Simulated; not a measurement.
What does this script print? It uses an electronic-structure code, Python API.

The script, `bde_ch5bf2si.py`:
```python
import dft as az


def single_point(molecule, charge=0, unpaired=0):
    calc = (
        molecule.calculation()
        .basis(gaussian='def2-SVP')
        .functional('PBE0', dispersion='d4')
        .accuracy('medium')
    )
    if charge:
        calc = calc.charge(charge)
    if unpaired:
        calc = calc.spin('collinear', total=unpaired)
    report = calc.run(threads=1).report
    if report['published_state_doubts']:
        print('  doubts:', report['published_state_doubts'])
    return report['free_energy_ev']

def without(molecule, index):
    rest = az.Crystal.molecule()
    for i, site in enumerate(molecule.cartesian_sites):
        if i != index:
            rest = rest.atom(site.symbol, site.position_ang)
    return rest


def main() -> None:
    mol = (
        az.Crystal.molecule()
        .atom('C', (-1.3133, -0.6414, 0.4135))
        .atom('B', (0.1277, -0.1695, 0.7207))
        .atom('Si', (1.2051, 0.6217, -0.679))
        .atom('F', (1.4674, -0.4578, -1.9469))
        .atom('F', (0.5184, 2.0323, -1.2377))
        .atom('H', (-1.9415, 0.3063, 0.0709))
        .atom('H', (-1.3375, -1.3575, -0.3997))
        .atom('H', (-1.7911, -1.0058, 1.3062))
        .atom('H', (0.5787, -0.3072, 1.8474))
        .atom('H', (2.5692, 0.9278, -0.0925))
    )

    whole = single_point(mol, 0)
    hydrogen = single_point(az.Crystal.molecule().atom('H', (0, 0, 0)), 0, 1)
    print(f'E(molecule) = {whole:.5f} eV, E(H) = {hydrogen:.5f} eV')
    for index in [7, 8, 9]:
        radical = single_point(without(mol, index), 0, 1)
        print(f'H{index}: homolysis {96.485332 * (radical + hydrogen - whole):.1f} kJ/mol')


if __name__ == '__main__':
    main()
```

Output of `python bde_ch5bf2si.py`:
```text
E(molecule) = -15089.53290 eV, E(H) = -13.61361 eV
H7: homolysis 460.3 kJ/mol
H8: homolysis 428.8 kJ/mol
H9: homolysis 391.9 kJ/mol
```

The settings weren't tested for convergence. The geometry is a force-field or estimated start, not a minimum of this method, and the basis set is short of its limit. All parts are taken at fixed geometry, without zero-point energy. The whole script took 26 s on 1 thread of Arm Neoverse V1, with other jobs on the host, peak memory 0.3 GiB.
